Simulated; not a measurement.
# K2Se: ab initio molecular dynamics

Method: DFT PBE, scalar-relativistic, plane waves, PAW.

### Step 1. The system as given

Symmetry: Fm-3m, No. 225, cubic system. The conventional cell has a = 7.676 Å, b = 7.676 Å, c = 7.676 Å, α = 90.00°, β = 90.00°, γ = 90.00°. K (site symmetry -43m) has 4 Se at 3.32 Å as nearest neighbours. Se (site symmetry m-3m) is surrounded by 8 K at 3.32 Å.

Structure file:

```cif
data_structure
_symmetry_space_group_name_H-M 'P 1'
_symmetry_Int_Tables_number 1
_cell_length_a 9.4011
_cell_length_b 9.4011
_cell_length_c 9.4011
_cell_angle_alpha 80.406
_cell_angle_beta 70.529
_cell_angle_gamma 60.000
_cell_volume 678.42
loop_
_atom_site_label
_atom_site_type_symbol
_atom_site_fract_x
_atom_site_fract_y
_atom_site_fract_z
_atom_site_occupancy
K1 K 0.45833 0.33333 0.62500 1
K2 K 0.79167 0.66667 0.62500 1
K3 K 0.95833 0.33333 0.12500 1
K4 K 0.29167 0.66667 0.12500 1
K5 K 0.62500 0.00000 0.12500 1
K6 K 0.12500 0.00000 0.62500 1
K7 K 0.37500 0.00000 0.87500 1
K8 K 0.70833 0.33333 0.87500 1
K9 K 0.87500 0.00000 0.37500 1
K10 K 0.20833 0.33333 0.37500 1
K11 K 0.54167 0.66667 0.37500 1
K12 K 0.04167 0.66667 0.87500 1
Se1 Se 0.50000 0.00000 0.50000 1
Se2 Se 0.83333 0.33333 0.50000 1
Se3 Se 0.00000 0.00000 0.00000 1
Se4 Se 0.33333 0.33333 0.00000 1
Se5 Se 0.66667 0.66667 0.00000 1
Se6 Se 0.16667 0.66667 0.50000 1
```

The cell is taken as given, not relaxed at this level.

### Step 2. Reference: the perfect supercell

The input, input.yaml:

```yaml
crystal:
  lattice:
    - [7.676, 3.838, -3.838]
    - [3.838, 7.676, 3.838]
    - [7.676, -3.838, 3.838]
  atoms:
    - { symbol: K, position: [0.4583333333, 0.3333333333, 0.625] }
    - { symbol: K, position: [0.7916666667, 0.6666666667, 0.625] }
    - { symbol: K, position: [0.9583333333, 0.3333333333, 0.125] }
    - { symbol: K, position: [0.2916666667, 0.6666666667, 0.125] }
    - { symbol: K, position: [0.625, 0.0, 0.125] }
    - { symbol: K, position: [0.125, 1.0, 0.625] }
    - { symbol: K, position: [0.375, 1.0, 0.875] }
    - { symbol: K, position: [0.7083333333, 0.3333333333, 0.875] }
    - { symbol: K, position: [0.875, 0.0, 0.375] }
    - { symbol: K, position: [0.2083333333, 0.3333333333, 0.375] }
    - { symbol: K, position: [0.5416666667, 0.6666666667, 0.375] }
    - { symbol: K, position: [0.0416666667, 0.6666666667, 0.875] }
    - { symbol: Se, position: [0.5, 0.0, 0.5] }
    - { symbol: Se, position: [0.8333333333, 0.3333333333, 0.5] }
    - { symbol: Se, position: [0.0, 0.0, 0.0] }
    - { symbol: Se, position: [0.3333333333, 0.3333333333, 0.0] }
    - { symbol: Se, position: [0.6666666667, 0.6666666667, 0.0] }
    - { symbol: Se, position: [0.1666666667, 0.6666666667, 0.5] }
  symmetry: { detect: false }
basis:
  ecutwfc: 420
kpoints:
  mp_grid: { grid: [2, 2, 1], shift: [0.5, 0.5, 0.0] }
hamiltonian:
  xc: pbe
scf:
  occupations: { method: gaussian, width: 0.1 }
output:
  forces: true
  stress: true
  eigenvalues: true
```

Launch:

```bash
$ dft run input.yaml --threads 4 --pin off --max-ram 5120MiB --backend cpu --events-out ev --progress --plain --runs-dir out
```

Q: Estimate wall time and peak memory on 4 threads of AMD EPYC 7R43 (Zen 3), shared host.

About 6 s, with a peak of 1.1 GiB.
